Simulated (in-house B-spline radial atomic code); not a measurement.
**Fm⁸⁺: excited configurations**

Aim: the energies of several excited configurations of Fm⁸⁺ above a reference configuration, each from its own self-consistent run.

The numbers are computed with in-house B-spline radial atomic code version 1 (scalar-relativistic (spin-free one-electron X2C) revTPSS, spin-polarised, spherical fractional occupations, Fermi nucleus, basis-set limit), except any that are marked as measured or tabulated.

### 1 The atom as given

- element: fermium (Z = 100)
- charge: +8
- electrons: 92
- configuration: [Rn] 5f6
- Hamiltonian: scalar-relativistic (X2C)
- nucleus: Fermi, rms radius 5.885 fm

The outer shells:

[Rn] 5f6
```
[Rn] core
5f [↑ ][↑ ][↑ ][↑ ][↑ ][↑ ][  ]
```

Where spins are not typed, each open shell is filled with up spins first.

### 2 Reference run

The run's settings:

```ini
Z = 100
electrons = 92.0
configuration = [Rn] 5f6
hamiltonian = x2c
method = revtpss,revtpss
spin_polarised = True
nucleus = fermi
rms_radius = 5.885171946257791
mass_number = 257
atomic_mass = 257.095105419
speed_of_light = 137.035999084
```

Main fields of the result record, rounded:

```text
status: converged
scf [iteration, energy, orbital gradient]:
  - [1, -34723.1915208, 0.161]
  - [2, -34723.1966758, 0.00237]
  - [3, -34723.1967331, 0.000734]
  - [4, -34723.196734, 0.000328]
  - [5, -34723.1967341, 4.41e-05]
  - [6, -34723.1967341, 9.5e-06]
  - [7, -34723.1967341, 6e-06]
  - [8, -34723.1967341, 3.03e-06]
  - [9, -34723.1967341, 7.99e-07]
energy [hartree]: {"total": -34723.1967341, "kinetic": 44765.7638877, "nuclear": -91323.0064834, "coulomb": 12395.4413499, "xc": -561.395488357}
orbitals [hartree, bohr; first row names the columns]:
  - ["name", "occ", "eps", "<r>", "<r^2>", "<1/r>", "r_max"]
  - ["1s up", 1.0, -5219.7927, 0.011004, 0.00017832, 170.98, 0.0057973]
  - ["1s down", 1.0, -5219.7928, 0.011004, 0.00017832, 170.98, 0.0057973]
  - ["2s up", 1.0, -1011.9079, 0.049187, 0.0029456, 41.522, 0.04199]
  - ["2s down", 1.0, -1011.9068, 0.049187, 0.0029456, 41.522, 0.04199]
  - ["2p up", 3.0, -823.23076, 0.047119, 0.0027451, 27.81, 0.036046]
  - ["2p down", 3.0, -823.22953, 0.047119, 0.0027451, 27.81, 0.036046]
  - ["3s up", 1.0, -265.99962, 0.12934, 0.019325, 14.385, 0.1205]
  - ["3s down", 1.0, -265.96206, 0.12933, 0.019322, 14.387, 0.12049]
  - ["3p up", 3.0, -214.37974, 0.1349, 0.021252, 10.826, 0.12451]
  - ["3p down", 3.0, -214.33808, 0.13489, 0.021249, 10.828, 0.1245]
  - ["3d up", 5.0, -171.46103, 0.12456, 0.018135, 9.6139, 0.10273]
  - ["3d down", 5.0, -171.42653, 0.12455, 0.018131, 9.615, 0.10272]
  - ["4s up", 1.0, -74.654118, 0.27914, 0.088149, 6.014, 0.26753]
  - ["4s down", 1.0, -74.629516, 0.27918, 0.08817, 6.0118, 0.26757]
  - ["4p up", 3.0, -57.725649, 0.30273, 0.10425, 4.796, 0.28826]
  - ["4p down", 3.0, -57.705553, 0.30274, 0.10424, 4.795, 0.28831]
  - ["4d up", 5.0, -41.570159, 0.31483, 0.11404, 4.2281, 0.29227]
  - ["4d down", 5.0, -41.545871, 0.31478, 0.11399, 4.2279, 0.29233]
  - ["5s up", 1.0, -20.978551, 0.56659, 0.35888, 2.6795, 0.5443]
  - ["5s down", 1.0, -20.865521, 0.56527, 0.35726, 2.689, 0.54355]
  - ["5p up", 3.0, -15.492445, 0.63636, 0.45418, 2.1881, 0.60513]
  - ["5p down", 3.0, -15.345578, 0.6346, 0.45186, 2.1969, 0.60375]
  - ["4f up", 7.0, -25.832353, 0.30474, 0.10783, 3.8693, 0.24959]
  - ["4f down", 7.0, -25.790737, 0.30465, 0.10773, 3.8695, 0.24971]
  - ["5d up", 5.0, -9.9353743, 0.72923, 0.6017, 1.8327, 0.67479]
  - ["5d down", 5.0, -9.7574136, 0.7278, 0.60003, 1.8394, 0.67226]
  - ["6s up", 1.0, -6.5652177, 1.1556, 1.4824, 1.2041, 1.0975]
  - ["6s down", 1.0, -6.4220034, 1.1672, 1.5119, 1.187, 1.1038]
  - ["6p up", 3.0, -4.9770439, 1.3469, 2.0155, 0.98152, 1.2699]
  - ["6p down", 3.0, -4.8770944, 1.363, 2.0623, 0.96513, 1.2794]
  - ["5f up", 6.0, -4.8287357, 0.91729, 0.97394, 1.4078, 0.78651]
sum_r [bohr^k]: {"-1": 972.5545, "1": 40.69157, "2": 34.33508}
```

It took 0.68 s on 1 thread, shared host.

Meta-GGA runs start from a PBE run whose iterations are not counted.

### 3 [Xe] 4f14 5d10 5f6 6s2 6p5 7d1

Changes to the settings of step 2:

```diff
@@ -2,3 +2,3 @@
 electrons = 92.0
-configuration = [Rn] 5f6
+configuration = [Xe] 4f14 5d10 5f6 6s2 6p5 7d1
 hamiltonian = x2c
```

From the record:

```text
status: converged
scf [iteration, energy, orbital gradient]:
  - [1, -34720.1074365, 0.161]
  - [2, -34720.1126437, 0.0024]
  - [3, -34720.1127016, 0.000737]
  - [4, -34720.1127025, 0.000328]
  - [5, -34720.1127027, 4.4e-05]
  - [6, -34720.1127027, 1e-05]
  - [7, -34720.1127027, 6.08e-06]
  - [8, -34720.1127027, 3.25e-06]
  - [9, -34720.1127027, 7.49e-07]
energy [hartree]: {"total": -34720.1127027, "kinetic": 44762.2093637, "nuclear": -91286.8417087, "coulomb": 12365.4725709, "xc": -560.952928592}
orbitals [hartree, bohr; first row names the columns]:
  - ["name", "occ", "eps", "<r>"]
  - ["1s up", 1.0, -5220.1544, 0.011004]
  - ["1s down", 1.0, -5220.1516, 0.011004]
  - ["2s up", 1.0, -1012.2548, 0.049187]
  - ["2s down", 1.0, -1012.2518, 0.049187]
  - ["2p up", 3.0, -823.5788, 0.047119]
  - ["2p down", 3.0, -823.57473, 0.047119]
  - ["3s up", 1.0, -266.33918, 0.12934]
  - ["3s down", 1.0, -266.2992, 0.12933]
  - ["3p up", 3.0, -214.71938, 0.1349]
  - ["3p down", 3.0, -214.67504, 0.13489]
  - ["3d up", 5.0, -171.80053, 0.12456]
  - ["3d down", 5.0, -171.76328, 0.12455]
  - ["4s up", 1.0, -74.990249, 0.27913]
  - ["4s down", 1.0, -74.962711, 0.27918]
  - ["4p up", 3.0, -58.061212, 0.30272]
  - ["4p down", 3.0, -58.038196, 0.30273]
  - ["4d up", 5.0, -41.905442, 0.31482]
  - ["4d down", 5.0, -41.877575, 0.31476]
  - ["5s up", 1.0, -21.307671, 0.56646]
  - ["5s down", 1.0, -21.186791, 0.56524]
  - ["5p up", 3.0, -15.81884, 0.63613]
  - ["5p down", 3.0, -15.665584, 0.63435]
  - ["4f up", 7.0, -26.167673, 0.30472]
  - ["4f down", 7.0, -26.121942, 0.3046]
  - ["5d up", 5.0, -10.258146, 0.72858]
  - ["5d down", 5.0, -10.070566, 0.72636]
  - ["5f up", 6.0, -5.1396933, 0.91097]
  - ["6s up", 1.0, -6.858756, 1.1483]
  - ["6s down", 1.0, -6.6661171, 1.1571]
  - ["6p up", 3.0, -5.2426705, 1.3301]
  - ["6p down", 2.0, -5.08582, 1.3471]
  - ["7d up", 1.0, -1.9696906, 3.0665]
sum_r [bohr^k]: {"-1": 972.194, "1": 42.24458, "2": 42.23548}
energy_minus_base [hartree]: 3.08403141
```

Run time: 0.52 s. Hardware: 1 thread, shared host.

energy_minus_base is the energy less that of the reference run.

### 4 [Rn] 5f5 6f1

Changes to the settings of step 3:

```diff
@@ -2,3 +2,3 @@
 electrons = 92.0
-configuration = [Xe] 4f14 5d10 5f6 6s2 6p5 7d1
+configuration = [Rn] 5f5 6f1
 hamiltonian = x2c
```

From the record:

```text
status: converged
scf [iteration, energy, orbital gradient]:
  - [1, -34720.2959942, 0.161]
  - [2, -34720.3010457, 0.00237]
  - [3, -34720.3011049, 0.000735]
  - [4, -34720.3011059, 0.000327]
  - [5, -34720.301106, 4.33e-05]
  - [6, -34720.301106, 1.09e-05]
  - [7, -34720.301106, 6.16e-06]
  - [8, -34720.301106, 3.29e-06]
  - [9, -34720.301106, 6.84e-07]
energy [hartree]: {"total": -34720.301106, "kinetic": 44763.7799835, "nuclear": -91280.1917566, "coulomb": 12356.6562015, "xc": -560.545534453}
orbitals [hartree, bohr; first row names the columns]:
  - ["name", "occ", "eps", "<r>"]
  - ["1s up", 1.0, -5220.2266, 0.011004]
  - ["1s down", 1.0, -5220.2267, 0.011004]
  - ["2s up", 1.0, -1012.3581, 0.049188]
  - ["2s down", 1.0, -1012.3572, 0.049187]
  - ["2p up", 3.0, -823.68022, 0.04712]
  - ["2p down", 3.0, -823.67917, 0.047119]
  - ["3s up", 1.0, -266.46465, 0.12934]
  - ["3s down", 1.0, -266.43099, 0.12933]
  - ["3p up", 3.0, -214.8442, 0.1349]
  - ["3p down", 3.0, -214.80687, 0.13489]
  - ["3d up", 5.0, -171.92579, 0.12456]
  - ["3d down", 5.0, -171.89488, 0.12455]
  - ["4s up", 1.0, -75.107566, 0.27912]
  - ["4s down", 1.0, -75.085748, 0.27916]
  - ["4p up", 3.0, -58.177151, 0.3027]
  - ["4p down", 3.0, -58.159319, 0.30271]
  - ["4d up", 5.0, -42.020658, 0.31478]
  - ["4d down", 5.0, -41.999009, 0.31474]
  - ["5s up", 1.0, -21.401334, 0.56592]
  - ["5s down", 1.0, -21.30039, 0.56478]
  - ["5p up", 3.0, -15.900248, 0.63495]
  - ["5p down", 3.0, -15.769646, 0.63347]
  - ["4f up", 7.0, -26.284869, 0.30463]
  - ["4f down", 7.0, -26.247642, 0.30455]
  - ["5d up", 5.0, -10.3195, 0.72562]
  - ["5d down", 5.0, -10.162274, 0.72448]
  - ["6s up", 1.0, -6.8327054, 1.1438]
  - ["6s down", 1.0, -6.7064236, 1.1517]
  - ["6p up", 3.0, -5.20384, 1.3289]
  - ["6p down", 3.0, -5.1075575, 1.3376]
  - ["5f up", 5.0, -5.1646127, 0.90159]
  - ["6f up", 1.0, -2.1623635, 2.2873]
sum_r [bohr^k]: {"-1": 972.1277, "1": 41.77997, "2": 38.50894}
energy_minus_base [hartree]: 2.89562812
```

It took 0.53 s on 1 thread, shared host.

### 5 [Rn] 5f5 6d1

Changes to the settings of step 4:

```diff
@@ -2,3 +2,3 @@
 electrons = 92.0
-configuration = [Rn] 5f5 6f1
+configuration = [Rn] 5f5 6d1
 hamiltonian = x2c
```

From the record:

```text
status: converged
scf [iteration, energy, orbital gradient]:
  - [1, -34721.670753, 0.161]
  - [2, -34721.675977, 0.00234]
  - [3, -34721.6760341, 0.000731]
  - [4, -34721.676035, 0.000326]
  - [5, -34721.6760352, 4.33e-05]
  - [6, -34721.6760352, 1.08e-05]
  - [7, -34721.6760352, 6.13e-06]
  - [8, -34721.6760352, 3.22e-06]
  - [9, -34721.6760352, 7.29e-07]
energy [hartree]: {"total": -34721.6760352, "kinetic": 44765.0943404, "nuclear": -91294.8296074, "coulomb": 12368.8760033, "xc": -560.816771435}
orbitals [hartree, bohr; first row names the columns]:
  - ["name", "occ", "eps", "<r>"]
  - ["1s up", 1.0, -5220.0787, 0.011004]
  - ["1s down", 1.0, -5220.0789, 0.011004]
  - ["2s up", 1.0, -1012.2118, 0.049188]
  - ["2s down", 1.0, -1012.2092, 0.049188]
  - ["2p up", 3.0, -823.53357, 0.04712]
  - ["2p down", 3.0, -823.53092, 0.04712]
  - ["3s up", 1.0, -266.32753, 0.12934]
  - ["3s down", 1.0, -266.29445, 0.12933]
  - ["3p up", 3.0, -214.70725, 0.1349]
  - ["3p down", 3.0, -214.6705, 0.13489]
  - ["3d up", 5.0, -171.78837, 0.12457]
  - ["3d down", 5.0, -171.75709, 0.12455]
  - ["4s up", 1.0, -74.973153, 0.27913]
  - ["4s down", 1.0, -74.950576, 0.27916]
  - ["4p up", 3.0, -58.042857, 0.30271]
  - ["4p down", 3.0, -58.024301, 0.30271]
  - ["4d up", 5.0, -41.886544, 0.31479]
  - ["4d down", 5.0, -41.863947, 0.31475]
  - ["5s up", 1.0, -21.271, 0.56591]
  - ["5s down", 1.0, -21.168987, 0.56482]
  - ["5p up", 3.0, -15.769609, 0.63494]
  - ["5p down", 3.0, -15.639012, 0.63351]
  - ["4f up", 7.0, -26.15132, 0.30465]
  - ["4f down", 7.0, -26.113588, 0.30456]
  - ["5d up", 5.0, -10.189274, 0.7259]
  - ["5d down", 5.0, -10.032117, 0.72458]
  - ["6s up", 1.0, -6.7221515, 1.1479]
  - ["6s down", 1.0, -6.5836084, 1.1547]
  - ["6p up", 3.0, -5.1092646, 1.3349]
  - ["6p down", 3.0, -4.9959922, 1.3447]
  - ["5f up", 5.0, -5.0414005, 0.90476]
  - ["6d up", 1.0, -3.4640717, 1.6484]
sum_r [bohr^k]: {"-1": 972.2737, "1": 41.2055, "2": 35.85577}
energy_minus_base [hartree]: 1.52069897
```

Wall time 0.52 s (1 thread, shared host).

### 6 Configuration [Xe] 4f14 5d10 5f6 6s2 6p5 6d1

Changes to the settings of step 5:

```diff
@@ -2,3 +2,3 @@
 electrons = 92.0
-configuration = [Rn] 5f5 6d1
+configuration = [Xe] 4f14 5d10 5f6 6s2 6p5 6d1
 hamiltonian = x2c
```

From the record:

```text
status: converged
scf [iteration, energy, orbital gradient]:
  - [1, -34721.7114093, 0.161]
  - [2, -34721.7165065, 0.00238]
  - [3, -34721.7165645, 0.000732]
  - [4, -34721.7165654, 0.000327]
  - [5, -34721.7165655, 4.38e-05]
  - [6, -34721.7165655, 9.51e-06]
  - [7, -34721.7165655, 6.04e-06]
  - [8, -34721.7165655, 3.04e-06]
  - [9, -34721.7165655, 7.52e-07]
energy [hartree]: {"total": -34721.7165655, "kinetic": 44763.6257711, "nuclear": -91310.6300229, "coulomb": 12386.5958875, "xc": -561.308201101}
orbitals [hartree, bohr; first row names the columns]:
  - ["name", "occ", "eps", "<r>"]
  - ["1s up", 1.0, -5219.9145, 0.011004]
  - ["1s down", 1.0, -5219.9119, 0.011004]
  - ["2s up", 1.0, -1012.0134, 0.049187]
  - ["2s down", 1.0, -1012.0093, 0.049187]
  - ["2p up", 3.0, -823.33727, 0.047119]
  - ["2p down", 3.0, -823.33225, 0.047119]
  - ["3s up", 1.0, -266.10193, 0.12934]
  - ["3s down", 1.0, -266.06189, 0.12933]
  - ["3p up", 3.0, -214.48232, 0.1349]
  - ["3p down", 3.0, -214.43787, 0.13489]
  - ["3d up", 5.0, -171.56307, 0.12456]
  - ["3d down", 5.0, -171.52519, 0.12455]
  - ["4s up", 1.0, -74.756403, 0.27914]
  - ["4s down", 1.0, -74.728151, 0.27918]
  - ["4p up", 3.0, -57.827715, 0.30273]
  - ["4p down", 3.0, -57.804061, 0.30273]
  - ["4d up", 5.0, -41.672198, 0.31483]
  - ["4d down", 5.0, -41.643502, 0.31477]
  - ["5s up", 1.0, -21.080599, 0.56651]
  - ["5s down", 1.0, -20.957712, 0.56532]
  - ["5p up", 3.0, -15.592803, 0.63621]
  - ["5p down", 3.0, -15.438141, 0.63448]
  - ["4f up", 7.0, -25.934545, 0.30474]
  - ["4f down", 7.0, -25.888054, 0.30462]
  - ["5d up", 5.0, -10.033649, 0.72896]
  - ["5d down", 5.0, -9.8449293, 0.72665]
  - ["5f up", 6.0, -4.9246381, 0.91605]
  - ["6s up", 1.0, -6.6567781, 1.1548]
  - ["6s down", 1.0, -6.4529416, 1.161]
  - ["6p up", 3.0, -5.0660892, 1.3437]
  - ["6p down", 2.0, -4.8872441, 1.3572]
  - ["6d up", 1.0, -3.4408259, 1.66]
sum_r [bohr^k]: {"-1": 972.4314, "1": 40.94458, "2": 35.22869}
energy_minus_base [hartree]: 1.48016863
```

It took 0.53 s on 1 thread, shared host.

### 7 [Xe] 4f14 5d10 5f6 6s2 6p5 6f1

Changes to the settings of step 6:

```diff
@@ -2,3 +2,3 @@
 electrons = 92.0
-configuration = [Xe] 4f14 5d10 5f6 6s2 6p5 6d1
+configuration = [Xe] 4f14 5d10 5f6 6s2 6p5 6f1
 hamiltonian = x2c
```

From the record:

```text
status: converged
scf [iteration, energy, orbital gradient]:
  - [1, -34720.3482177, 0.161]
  - [2, -34720.3531514, 0.00241]
  - [3, -34720.3532109, 0.000738]
  - [4, -34720.3532118, 0.000329]
  - [5, -34720.353212, 4.37e-05]
  - [6, -34720.353212, 9.56e-06]
  - [7, -34720.353212, 6.06e-06]
  - [8, -34720.353212, 3.17e-06]
  - [9, -34720.353212, 7.35e-07]
energy [hartree]: {"total": -34720.353212, "kinetic": 44762.3053244, "nuclear": -91296.1046134, "coulomb": 12374.4833836, "xc": -561.037306552}
orbitals [hartree, bohr; first row names the columns]:
  - ["name", "occ", "eps", "<r>"]
  - ["1s up", 1.0, -5220.0612, 0.011004]
  - ["1s down", 1.0, -5220.0586, 0.011004]
  - ["2s up", 1.0, -1012.1582, 0.049187]
  - ["2s down", 1.0, -1012.1558, 0.049187]
  - ["2p up", 3.0, -823.48239, 0.047119]
  - ["2p down", 3.0, -823.4789, 0.047118]
  - ["3s up", 1.0, -266.23737, 0.12934]
  - ["3s down", 1.0, -266.19667, 0.12933]
  - ["3p up", 3.0, -214.61761, 0.1349]
  - ["3p down", 3.0, -214.57249, 0.13489]
  - ["3d up", 5.0, -171.69882, 0.12456]
  - ["3d down", 5.0, -171.66121, 0.12455]
  - ["4s up", 1.0, -74.889301, 0.27914]
  - ["4s down", 1.0, -74.861726, 0.27918]
  - ["4p up", 3.0, -57.960518, 0.30273]
  - ["4p down", 3.0, -57.937512, 0.30273]
  - ["4d up", 5.0, -41.804838, 0.31482]
  - ["4d down", 5.0, -41.776995, 0.31476]
  - ["5s up", 1.0, -21.2098, 0.56653]
  - ["5s down", 1.0, -21.087733, 0.56528]
  - ["5p up", 3.0, -15.7224, 0.63623]
  - ["5p down", 3.0, -15.567511, 0.63444]
  - ["4f up", 7.0, -26.0666, 0.30473]
  - ["4f down", 7.0, -26.0205, 0.30462]
  - ["5d up", 5.0, -10.163014, 0.72871]
  - ["5d down", 5.0, -9.9739593, 0.72656]
  - ["5f up", 6.0, -5.0471041, 0.91273]
  - ["6s up", 1.0, -6.7675329, 1.1506]
  - ["6s down", 1.0, -6.5751238, 1.158]
  - ["6p up", 3.0, -5.1609786, 1.3375]
  - ["6p down", 2.0, -4.9982024, 1.35]
  - ["6f up", 1.0, -2.1504515, 2.3034]
sum_r [bohr^k]: {"-1": 972.2865, "1": 41.52583, "2": 37.933}
energy_minus_base [hartree]: 2.84352218
```

It took 0.53 s on 1 thread, shared host.

### 8 Run with [Xe] 4f14 5d9 5f7 6s2 6p6

Changes to the settings of step 7:

```diff
@@ -2,3 +2,3 @@
 electrons = 92.0
-configuration = [Xe] 4f14 5d10 5f6 6s2 6p5 6f1
+configuration = [Xe] 4f14 5d9 5f7 6s2 6p6
 hamiltonian = x2c
```

From the record:

```text
status: converged
scf [iteration, energy, orbital gradient]:
  - [1, -34718.2869754, 0.161]
  - [2, -34718.2921464, 0.00251]
  - [3, -34718.2922043, 0.000735]
  - [4, -34718.2922052, 0.000327]
  - [5, -34718.2922053, 4.54e-05]
  - [6, -34718.2922054, 9.1e-06]
  - [7, -34718.2922054, 5.98e-06]
  - [8, -34718.2922054, 2.91e-06]
  - [9, -34718.2922054, 8.07e-07]
energy [hartree]: {"total": -34718.2922054, "kinetic": 44760.6198512, "nuclear": -91302.4017994, "coulomb": 12384.8282456, "xc": -561.338502751}
orbitals [hartree, bohr; first row names the columns]:
  - ["name", "occ", "eps", "<r>"]
  - ["1s up", 1.0, -5220.0027, 0.011004]
  - ["1s down", 1.0, -5220.0026, 0.011004]
  - ["2s up", 1.0, -1012.1108, 0.049186]
  - ["2s down", 1.0, -1012.1004, 0.049186]
  - ["2p up", 3.0, -823.43494, 0.047118]
  - ["2p down", 3.0, -823.42494, 0.047117]
  - ["3s up", 1.0, -266.14674, 0.12934]
  - ["3s down", 1.0, -266.09802, 0.12933]
  - ["3p up", 3.0, -214.52671, 0.1349]
  - ["3p down", 3.0, -214.47245, 0.13488]
  - ["3d up", 5.0, -171.61387, 0.12455]
  - ["3d down", 5.0, -171.56451, 0.12454]
  - ["4s up", 1.0, -74.791356, 0.27912]
  - ["4s down", 1.0, -74.753174, 0.27918]
  - ["4p up", 3.0, -57.861108, 0.3027]
  - ["4p down", 3.0, -57.829489, 0.30271]
  - ["4d up", 5.0, -41.706267, 0.31479]
  - ["4d down", 5.0, -41.667804, 0.31471]
  - ["5s up", 1.0, -21.102076, 0.5662]
  - ["5s down", 1.0, -20.927189, 0.5644]
  - ["5p up", 3.0, -15.607939, 0.63551]
  - ["5p down", 3.0, -15.388067, 0.63343]
  - ["4f up", 7.0, -25.965949, 0.3047]
  - ["4f down", 7.0, -25.905897, 0.30452]
  - ["5d up", 5.0, -10.037445, 0.72715]
  - ["5d down", 4.0, -9.7837722, 0.72619]
  - ["5f up", 7.0, -4.9041271, 0.90973]
  - ["6s up", 1.0, -6.6066407, 1.151]
  - ["6s down", 1.0, -6.4293466, 1.1664]
  - ["6p up", 3.0, -5.0041382, 1.3413]
  - ["6p down", 3.0, -4.884206, 1.3613]
sum_r [bohr^k]: {"-1": 972.3495, "1": 40.77462, "2": 34.47385}
energy_minus_base [hartree]: 4.90452879
```

Wall time 0.51 s (1 thread, shared host).

### 9 All configurations in order

| net move | configuration | 2|M_S|+1 | energy above the reference (eV) | largest <r> (bohr) |
| --- | --- | --- | --- | --- |
| 6p → 6d | [Xe] 4f14 5d10 5f6 6s2 6p5 6d1 | 9 | 40.277 | 1.66 |
| 5f → 6d | [Rn] 5f5 6d1 | 7 | 41.380 | 1.65 |
| 6p → 6f | [Xe] 4f14 5d10 5f6 6s2 6p5 6f1 | 9 | 77.376 | 2.30 |
| 5f → 6f | [Rn] 5f5 6f1 | 7 | 78.794 | 2.29 |
| 6p → 7d | [Xe] 4f14 5d10 5f6 6s2 6p5 7d1 | 9 | 83.921 | 3.07 |
| 5d → 5f | [Xe] 4f14 5d9 5f7 6s2 6p6 | 9 | 133.46 | 1.36 |

The lowest of them is 6p → 6d at 40.277 eV and the highest 5d → 5f at 133.46 eV. The reference has 2|M_S|+1 = 7; 4 of the configurations differ from it in spin. These are spherical averages at the typed spins, not spectroscopic levels.
